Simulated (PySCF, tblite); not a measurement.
# C5H11BrOSi: geometry, infrared bands and NMR shifts

What infrared bands and NMR shifts should C5H11BrOSi (`C=C(CBr)CCO[SiH3]`) show?

Computed with tblite 0.8.0 and PySCF 2.14.0, with density-fitted response routines of our own, on a single molecule in the gas phase. Atoms count from 0, in the outputs and in this text.

### 1 Starting geometry

19 atoms, charge 0, multiplicity 1; geometry from: force field or distance geometry start.

Bonds of the start (Å): C0–C1 1.35, C1–C2 1.49, C2–Br3 1.97, C1–C4 1.51, C4–C5 1.53, C5–O6 1.43, O6–Si7 1.67, C0–H8 1.09, C0–H9 1.10, C2–H10 1.10, C2–H11 1.08, C4–H12 1.10, C4–H13 1.10, C5–H14 1.10, C5–H15 1.09, Si7–H16 1.48, Si7–H17 1.48, Si7–H18 1.48.

### 2 Relaxing the molecule with GFN2-xTB

Job settings and geometry (Å):

```
{"job": {"kind": "relax", "xc": "GFN2-xTB", "basis": "xTB"}, "charge": 0, "multiplicity": 1}
C     -2.197800    -1.230800     0.795800
C     -1.515900    -0.333600     0.055600
C     -1.741400     1.136800     0.197400
Br    -2.889400     1.734500    -1.282000
C     -0.448000    -0.795000    -0.908500
C      0.971600    -0.717500    -0.351100
O      1.401800     0.645300    -0.290000
Si     2.933900     0.972700     0.293900
H     -2.032600    -2.300200     0.708100
H     -2.977300    -0.912800     1.502900
H     -2.291000     1.395200     1.110400
H     -0.837900     1.727800     0.156200
H     -0.520900    -0.198700    -1.825100
H     -0.640500    -1.834800    -1.206400
H      1.009200    -1.170700     0.649000
H      1.640800    -1.274900    -1.005900
H      3.163700     2.434500     0.276400
H      3.038000     0.448400     1.676000
H      3.923800     0.283100    -0.560100
```

Run with:

```sh
$ OMP_NUM_THREADS=1 python probes_run.py task.json out
```

This one command runs all jobs of the session in turn.

Output:

```text
step      E/eV     max force
  0    -713.41864    1.418
  1    -713.47840    0.808
  2    -713.50753    0.435
  3    -713.52033    0.370
  4    -713.53254    0.327
  5    -713.53964    0.305
  6    -713.55157    0.272
  7    -713.56059    0.197
  8    -713.56642    0.157
  9    -713.57005    0.156
 10    -713.57366    0.163
 11    -713.57812    0.184
 12    -713.58273    0.161
 13    -713.58614    0.118
 14    -713.58853    0.142
 15    -713.59082    0.135
 16    -713.59339    0.115
 17    -713.59587    0.125
 18    -713.59813    0.111
 19    -713.60051    0.114
 20    -713.60342    0.120
 21    -713.60701    0.146
 22    -713.61088    0.148
 23    -713.61420    0.112
 24    -713.61654    0.108
 25    -713.61815    0.077
 26    -713.61942    0.083
 27    -713.62043    0.075
 28    -713.62117    0.054
 29    -713.62170    0.042
 30    -713.62209    0.033
 31    -713.62237    0.036
 32    -713.62261    0.044
 33    -713.62284    0.040
 34    -713.62307    0.037
 35    -713.62332    0.041
 36    -713.62363    0.046
 37    -713.62405    0.063
 38    -713.62464    0.068
 39    -713.62534    0.069
 40    -713.62605    0.063
 41    -713.62663    0.048
 42    -713.62706    0.048
 43    -713.62738    0.055
 44    -713.62767    0.042
 45    -713.62797    0.040
 46    -713.62832    0.048
 47    -713.62872    0.055
 48    -713.62909    0.053
 49    -713.62945    0.048
 50    -713.62988    0.065
 51    -713.63049    0.074
 52    -713.63126    0.108
 53    -713.63197    0.092
 54    -713.63238    0.039
 55    -713.63259    0.028
 56    -713.63274    0.035
 57    -713.63289    0.045
 58    -713.63305    0.036
 59    -713.63319    0.024
 60    -713.63330    0.022
 61    -713.63340    0.024
 62    -713.63351    0.026
 63    -713.63366    0.032
 64    -713.63383    0.030
 65    -713.63399    0.026
 66    -713.63413    0.030
 67    -713.63427    0.026
 68    -713.63440    0.028
 69    -713.63449    0.018
 70    -713.63454    0.016
 71    -713.63457    0.013
 72    -713.63461    0.018
 73    -713.63465    0.016
 74    -713.63468    0.010
 75    -713.63470    0.010
 76    -713.63471    0.010
 77    -713.63473    0.010
 78    -713.63475    0.006
```

The steps of the relaxation: (not every step is listed)

| step | energy from step 0 (eV) | largest force (eV/Å) |
| --- | --- | --- |
| 0 | 0.0000 | 1.4180 |
| 1 | -0.0598 | 0.8075 |
| 2 | -0.0889 | 0.4355 |
| 3 | -0.1017 | 0.3701 |
| 4 | -0.1139 | 0.3272 |
| 5 | -0.1210 | 0.3052 |
| 6 | -0.1329 | 0.2723 |
| 7 | -0.1420 | 0.1965 |
| 8 | -0.1478 | 0.1570 |
| 14 | -0.1699 | 0.1417 |
| 20 | -0.1848 | 0.1199 |
| 26 | -0.2008 | 0.0828 |
| 32 | -0.2040 | 0.0442 |
| 38 | -0.2060 | 0.0679 |
| 44 | -0.2090 | 0.0417 |
| 50 | -0.2112 | 0.0648 |
| 56 | -0.2141 | 0.0353 |
| 62 | -0.2149 | 0.0260 |
| 68 | -0.2158 | 0.0276 |
| 73 | -0.2160 | 0.0155 |
| 74 | -0.2160 | 0.0101 |
| 75 | -0.2161 | 0.0102 |
| 76 | -0.2161 | 0.0102 |
| 77 | -0.2161 | 0.0104 |
| 78 | -0.2161 | 0.0059 |

Distances of close pairs at the start and the end, largest changes first:

| bond | before (Å) | after (Å) | change (Å) |
| --- | --- | --- | --- |
| O6–Si7 | 1.672 | 1.622 | -0.050 |
| C5–O6 | 1.430 | 1.396 | -0.034 |
| Si7–H16 | 1.480 | 1.454 | -0.026 |
| C0–C1 | 1.348 | 1.325 | -0.023 |
| C0–H9 | 1.099 | 1.077 | -0.022 |
| Si7–H17 | 1.482 | 1.466 | -0.016 |
| Si7–H18 | 1.478 | 1.464 | -0.014 |
| C0–H8 | 1.086 | 1.076 | -0.009 |

The final coordinates are the input of the step that follows.

### 3 Vibrational analysis with GFN2-xTB

Job settings and geometry (Å):

```
{"job": {"kind": "ir", "xc": "GFN2-xTB", "basis": "xTB"}, "charge": 0, "multiplicity": 1}
C     -2.186451    -1.166399     0.838748
C     -1.470025    -0.353263     0.076501
C     -1.580894     1.127765     0.197812
Br    -2.532416     1.869900    -1.356955
C     -0.485505    -0.851837    -0.943726
C      0.945242    -0.840849    -0.391302
O      1.368711     0.469352    -0.161786
Si     2.807784     1.019349     0.344561
H     -2.105690    -2.236587     0.755509
H     -2.881406    -0.796028     1.573577
H     -2.155796     1.432516     1.070475
H     -0.600198     1.600943     0.189722
H     -0.515883    -0.217978    -1.832857
H     -0.730396    -1.874336    -1.233344
H      0.984906    -1.410834     0.545743
H      1.615303    -1.323881    -1.113039
H      2.523973     2.444404     0.302567
H      3.109316     0.520380     1.689724
H      3.879622     0.596631    -0.559390
```

Output:

```text
mode    cm-1     km/mol
  1      19.7      0.75
  2      36.5      0.85
  3      57.7      0.54
  4      97.4      4.02
  5     126.8      0.63
  6     162.7      1.17
  7     192.1      9.65
  8     219.5      3.44
  9     315.5      1.92
 10     383.0      5.66
 11     432.0      0.74
 12     521.1     13.77
 13     599.7     66.85
 14     628.5     64.76
 15     659.1      0.64
 16     726.8      3.17
 17     745.0    206.89
 18     766.1     54.81
 19     805.0    239.44
 20     821.7      6.70
 21     835.4    375.13
 22     886.4     26.61
 23     905.5     12.08
 24     945.3     21.15
 25     961.7     27.36
 26    1018.2     16.53
 27    1059.4      9.89
 28    1120.9     36.41
 29    1141.2    145.33
 30    1182.6     56.56
 31    1221.2     31.19
 32    1237.3     12.35
 33    1270.7      2.55
 34    1321.8      9.59
 35    1349.2     15.66
 36    1406.6      4.22
 37    1426.7      4.84
 38    1463.4      3.74
 39    1482.2      0.16
 40    1712.9     12.74
 41    2224.6    363.08
 42    2257.4    228.60
 43    2347.9    229.07
 44    2889.4     45.16
 45    2914.3     49.59
 46    2981.0     28.88
 47    2997.2     21.05
 48    3001.4     11.08
 49    3010.8      2.31
 50    3106.3      9.97
 51    3132.9     30.45
```

The strongest bands and the atoms that carry them (share of the mass-weighted mode):

| cm⁻¹ | km/mol | atoms |
| --- | --- | --- |
| 600 | 66.8 | H18 43 %, H17 42 % |
| 745 | 206.9 | H16 60 %, H18 19 %, H17 15 % |
| 805 | 239.4 | H17 31 %, H18 28 %, H16 27 % |
| 835 | 375.1 | H17 40 %, H18 39 %, H16 10 % |
| 1141 | 145.3 | O6 27 %, C5 20 %, H11 16 %, H10 11 % |
| 2225 | 363.1 | H17 67 %, H18 29 % |
| 2257 | 228.6 | H18 68 %, H17 29 % |
| 2348 | 229.1 | H16 97 % |

### 4 NMR shieldings: PBE0/pcSseg-1

Settings changed since step 3:

```diff
@@ -1,2 +1,2 @@
-{"job": {"kind": "ir", "xc": "GFN2-xTB", "basis": "xTB"}, "charge": 0, "multiplicity": 1}
+{"job": {"kind": "nmr", "xc": "PBE0", "basis": "pcSseg-1"}, "charge": 0, "multiplicity": 1}
 C     -2.186451    -1.166399     0.838748
```

With the program's defaults for keys left out, this is: GIAO PBE0/pcSseg-1 NMR shielding, non-relativistic, gas phase.

Output:

```text
coarse grid: 72016 points
cycle   1  E = -3134.8621864324  dE = -3.681e-01  |g| = 9.580e-01  |ddm| = 3.920e+00
cycle   2  E = -3134.7438084163  dE =  1.184e-01  |g| = 1.108e+00  |ddm| = 1.462e+00
cycle   3  E = -3134.9483077508  dE = -2.045e-01  |g| = 2.705e-01  |ddm| = 1.154e+00
cycle   4  E = -3134.9601737484  dE = -1.187e-02  |g| = 5.058e-02  |ddm| = 2.062e-01
cycle   5  E = -3134.9605577478  dE = -3.840e-04  |g| = 1.996e-02  |ddm| = 5.880e-02
cycle   6  E = -3134.9606509607  dE = -9.321e-05  |g| = 6.691e-03  |ddm| = 2.195e-02
cycle   7  E = -3134.9606611340  dE = -1.017e-05  |g| = 1.672e-03  |ddm| = 6.961e-03
cycle   8  E = -3134.9606618526  dE = -7.186e-07  |g| = 1.866e-04  |ddm| = 1.898e-03
final grid: 151344 points
cycle   9  E = -3134.9606736765  dE = -5.883e-08  |g| = 2.085e-04  |ddm| = 2.062e-03
cycle  10  E = -3134.9606736676  dE =  8.953e-09  |g| = 2.814e-04  |ddm| = 5.036e-04
cycle  11  E = -3134.9606736867  dE = -1.913e-08  |g| = 4.759e-05  |ddm| = 2.894e-04
cycle  12  E = -3134.9606736871  dE = -4.252e-10  |g| = 9.968e-06  |ddm| = 4.422e-05
converged SCF energy = -3134.9606736871

GIAO shielding tensors (ppm)
atom      isotropic    diamagn.    paramagn.     s11        s22        s33       span
  0 C       65.108     251.285    -186.176    -37.638     87.120    145.843    183.481
  1 C       27.385     260.301    -232.916    -98.744     22.833    158.065    256.809
  2 C      136.188     243.145    -106.957    110.439    145.679    152.445     42.006
  3 Br    2243.406    3121.794    -878.387   1675.271   2015.916   3039.032   1363.761
  4 C      147.153     246.992     -99.840    135.563    149.828    156.068     20.505
  5 C      113.811     243.082    -129.271     88.796    106.819    145.818     57.022
  6 O      317.727     400.985     -83.258    275.817    330.676    346.688     70.871
  7 Si     385.801     880.303    -494.502    340.300    346.132    470.971    130.671
  8 H       26.457      31.163      -4.705     23.005     25.138     31.229      8.224
  9 H       26.207      30.421      -4.214     22.621     24.963     31.038      8.417
 10 H       27.699      29.810      -2.112     21.637     27.070     34.388     12.751
 11 H       26.678      29.155      -2.477     20.891     24.252     34.891     14.000
 12 H       28.596      29.868      -1.272     24.425     29.879     31.485      7.060
 13 H       29.781      31.320      -1.539     25.617     28.429     35.296      9.679
 14 H       28.017      31.325      -3.308     23.268     28.303     32.479      9.210
 15 H       27.592      29.835      -2.243     22.325     28.034     32.416     10.091
 16 H       26.791      29.497      -2.706     22.594     25.946     31.834      9.239
 17 H       26.872      29.321      -2.449     23.402     25.121     32.093      8.691
 18 H       26.811      28.640      -1.829     23.433     24.863     32.137      8.704
```

Wall time 1.8 min (1 thread of Arm Neoverse N1, shared host); peak memory 0.99 GiB.

The references, computed at this level on geometries of the same kind, shield at (ppm): 1H TMS 31.72, 13C TMS 186.9, 29Si TMS 349.2, 17O H2O 336.1, 79Br HBr 2622. Their shielding less the atom's gives the shift. The references are single molecules in the gas phase, so shifts against H2O, NH3, PH3, H3PO4 or CFCl3 are not on the usual liquid scales and can be off by tens of ppm. Atoms listed in one row are averaged.

| atoms | environment | σ (ppm) | δ (ppm) | δ scaled to CDCl3 |
| --- | --- | --- | --- | --- |
| C1 | fully substituted alkene carbon | 27.4 | 159.5 | 153.8 |
| C0 | terminal =CH2 carbon | 65.1 | 121.8 | 117.0 |
| C5 | sp3 CH2 bonded to O | 113.8 | 73.1 | 69.4 |
| C2 | allylic sp3 CH2 bonded to Br | 136.2 | 50.7 | 32.8 |
| C4 | allylic sp3 CH2 | 147.2 | 39.8 | 36.9 |
| H9 | hydrogen on a terminal =CH2 carbon | 26.21 | 5.51 | 5.30 |
| H8 | hydrogen on a terminal =CH2 carbon | 26.46 | 5.26 | 5.06 |
| H16, H17, H18 | hydrogen on a silicon bonded to O | 26.82 | 4.89 | – |
| H10, H11 | hydrogen on an allylic sp3 CH2 bonded to Br | 27.19 | 4.53 | 4.37 |
| H14, H15 | hydrogen on an sp3 CH2 bonded to O | 27.80 | 3.91 | 3.79 |
| H12, H13 | hydrogen on an allylic sp3 CH2 | 29.19 | 2.53 | 2.49 |
| Br3 | bromine bonded to C | 2243 | 379 | – |
| O6 | oxygen bonded to C, Si | 317.7 | 18.4 | – |
| Si7 | silicon bonded to O, 3 H | 385.8 | -36.6 | – |

The scaled column applies a straight-line fit of computed shieldings to shifts measured in CDCl3, with any fitted terms for Cl, Br or S neighbours (root-mean-square error 0.16 ppm for H, 1.9 ppm for C).

Charges from the same density, by scheme (e):

| atoms | Mulliken | IAO | Hirshfeld | ESP fit |
| --- | --- | --- | --- | --- |
| C0 | -0.03 | -0.32 | -0.10 | -0.53 |
| C1 | -0.40 | 0.03 | 0.01 | 0.37 |
| C2 | -0.10 | -0.29 | -0.05 | -0.63 |
| Br3 | -0.19 | -0.09 | -0.07 | -0.10 |
| C4 | -0.12 | -0.27 | -0.08 | -0.38 |
| C5 | 0.10 | -0.04 | 0.01 | 0.25 |
| O6 | -0.66 | -0.65 | -0.21 | -0.37 |
| Si7 | 0.71 | 0.87 | 0.39 | 0.55 |

Mayer bond orders: C0–C1 1.96, C1–C2 1.02, C2–Br3 0.98, C1–C4 1.03, C4–C5 1.03, C5–O6 0.88, O6–Si7 0.95.

Orbitals, density, ELF and potential are computed afterwards from the orbital file.

Frontier orbitals at PBE0/pcSseg-1, with the share of their density that lies nearest to each atom:

| orbital | energy (eV) | lies on |
| --- | --- | --- |
| HOMO | -7.42 | C0 30 %; Br3 27 %; C1 23 % |
| LUMO | -0.63 | Br3 25 %; C0, C1 about 19 % each; C2 13 % |

ELF in a plane through or near 7 of the atoms.

Ten even steps from ' ' (0.00) to '@' (1.00):
```
                                                        
                                                        
                                                        
            ==****::                                    
          ##@@@@@@@@::    ++==::....                    
          @@@@@@@@@@..  ::@@@@##==++::                  
          **@@@@@@**      %%@@@@..==++..                
          --##%%##::..==..--@@##--====                  
      ..::++--..  --##%%**  ::++%%%%==                  
    ..##@@@@%%....##++==##..  ====::****--::            
    ::@@@@@@@@**--######**::--##++::%%%%**==..          
    ..@@@@@@@@%%....--==::******##==++**++--..          
      ++@@@@@@==    ----==++**====  ..--::..            
        --**--    ::####++--::==++    ::..              
                  --##**--    ==**                      
                  ..--::      ::--                      
                                                        
                                                        
                                                        
                                                        
```
The map spans 13.1 Å across and 9.4 Å up, centred on the molecule. Atoms in the plane (x, y in Å): C1 (1.5, 0.0), C2 (1.3, 1.4), C5 (-0.8, -1.1), O6 (-1.4, 0.1), H11 (0.3, 1.7), H16 (-3.0, 1.9), H18 (-3.9, -0.3).

On the surface of density 0.002 e/bohr³ the electrostatic potential runs from -0.90 V near Br3 to 1.41 V near H17.

### 5 What came out

| quantity | value |
| --- | --- |
| strongest single infrared mode (GFN2-xTB) | 835 cm⁻¹, 375 km/mol |
| zero-point energy (GFN2-xTB) | 90.2 kcal/mol |
| 13C shifts against TMS (PBE0/pcSseg-1) | 159.5, 121.8, 73.1, 50.7, 39.8 ppm |
| 1H shifts against TMS (PBE0/pcSseg-1, means over atoms taken as alike) | 5.51, 5.26, 4.89, 4.53, 3.91, 2.53 ppm |
| 79Br shifts against HBr (PBE0/pcSseg-1) | 379 ppm |
| 17O shifts against H2O (PBE0/pcSseg-1) | 18.4 ppm |
| 29Si shifts against TMS (PBE0/pcSseg-1) | -36.6 ppm |
| surface potential, least and greatest | -0.90 V and 1.41 V |

**Reading.** The optimisation took 78 steps and gained 0.216 eV; among the close pairs (by a distance rule), O6–Si7 changed most, from 1.672 to 1.622 Å. All 51 modes are real, so the xTB geometry is a minimum. The strongest single mode, at 835 cm⁻¹, moves mainly H17 and H18. GFN2-xTB is a fitted tight-binding method: band positions and strengths are rough. Its intensities can rank the bands wrongly. C2 stands next to heavy halogen, whose spin-orbit shielding this run leaves out, so the computed shift lies too far downfield, most of all for carbon beside Br or I. C1 (fully substituted alkene carbon) lies farthest downfield among carbon, at 159.5 ppm; an sp2 carbon of a C=C bond. At PBE0/pcSseg-1: The largest span, 1364 ppm, is at Br3, where the paramagnetic term is -878 ppm. By nearest atom (PBE0/pcSseg-1), the HOMO sits on C0 30 %; Br3 27 % and the LUMO on Br3 25 %; C0, C1 about 19 % each. Spin-orbit coupling is left out, which matters for shieldings and couplings at and beside the heavy atoms.
